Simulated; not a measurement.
# Zr2NbN3: what a guessed cell relaxes into, part 3 of 3

Where does this trial cell of Zr2NbN3 go when cell and atoms are let free?

DFT PBE, scalar-relativistic, plane waves, PAW. Earlier steps stand in the parts before.

**5. Variant: xc r2scan, lower_state_search standard**

input.yaml reads:

```yaml
crystal:
  lattice:
    - [5.0373413183, 0.0, 0.0]
    - [0.0, 5.0373413183, 0.0]
    - [0.0, 0.0, 4.0873601289]
  atoms:
    - { symbol: Zr, position: [0.5, 0.0, 0.0] }
    - { symbol: Zr, position: [0.0, 0.5, 0.0] }
    - { symbol: Nb, position: [0.0, 0.0, 0.0] }
    - { symbol: "N", position: [0.0, 0.0, 0.5] }
    - { symbol: "N", position: [0.5, 0.5, 0.1587069211] }
    - { symbol: "N", position: [0.5, 0.5, 0.8412930789] }
basis:
  ecutwfc: 420
kpoints:
  mp_grid: { grid: [8, 8, 10] }
hamiltonian:
  xc: r2scan
scf:
  occupations: { method: gaussian, width: 0.1 }
  lower_state_search: standard
output:
  forces: true
  eigenvalues: true
  stress: true
```

Started as:

```
$ dft run input.yaml --threads 1 --pin off --max-ram 2560MiB --backend cpu --events-out ev --progress --plain --runs-dir out
```

Output, shortened:

```text
Warning: basis.ecutwfc = 420 eV is below the records' recommended 500 eV, and the density's cutoff is lower with it unless basis.ecutrho_ratio is high enough to keep the records' density cutoff: compare with a run at a higher cutoff
Warning: RAYON_NUM_THREADS=1 ignored (pool sized by the plan → 1); use --threads N
[...]
Pseudopotentials: kind: paw
Pseudopotential: Zr, paw, valence charge 12, recommended cutoff 500 eV (meta_gga), Zr.paw
Pseudopotential: Nb, paw, valence charge 13, recommended cutoff 500 eV (meta_gga), Nb.paw
[...]
--- Forces (eV/Å), atoms counted from 1 ---
  atom   1  Zr     0.00000000    -0.00000000    -0.00000000
  atom   2  Zr     0.00000000     0.00000000     0.00000000
  atom   3  Nb    -0.00000000     0.00000000     0.00000000
  atom   4  N      0.00000000     0.00000000     0.00000000
  atom   5  N     -0.00000000     0.00000000    -0.04177586
  atom   6  N      0.00000000     0.00000000     0.04177586
[...]
--- Stress (GPa, compression-positive) ---
       -3.063522      -0.000000       0.000000
       -0.000000      -3.063522      -0.000000
        0.000000       0.000000      -0.930362
  P = ⅓ Tr σ = -2.3525 GPa (-23.525 kbar)
--- Band table (eV; the first three rows and the last of 90) ---
[...]
```

Wall time 42 s (1 thread of Intel Xeon Platinum 8175M at 2.50GHz (Skylake/Cascade Lake), shared host); peak memory 0.74 GiB.

```tsv
run	ending	energy change	pressure (GPa)	gap (eV)	force (eV/Å)	cycles	time
step 4	converged	-	0.0	0.00	0.00	-	3.2 min
variant	converged	not comparable	-2.4	0.00	0.04	10	42 s
```

A change of functional puts the total energy on another scale; the pressure goes from 0.0 to -2.4 GPa and the largest force goes from 0.00 to 0.04 eV/Å. The search for lower states changed too. The cutoff is under what these potentials recommend, as the log warns, so basis error is mixed in.

**6. Results**

What follows sums up all 3 parts. Changes of volume or cell count from the first structure of part 1.

| quantity | value |
| --- | --- |
| symmetry at the end (tolerance 0.05 Å) | space group P4/mmm (No. 123) |
| conventional cell | a = 5.037 Å, b = 5.037 Å, c = 4.087 Å, α = 90.00°, β = 90.00°, γ = 90.00° |
| volume | 17.29 Å³/atom |
| energy over the elements (uncorrected; H, N, O, F and Cl as molecules) | +0.79 eV/atom |
| gap on the mesh | none (metal) |

In words: The space group P4/mmm (No. 123) is kept, and the volume per atom grows by 10.3 % from the first guess. The formation energy is positive, so the separate elements lie lower. No finished test with a distortion of lower symmetry is shown, so the end may be a saddle point. Other magnetic orders were not searched.
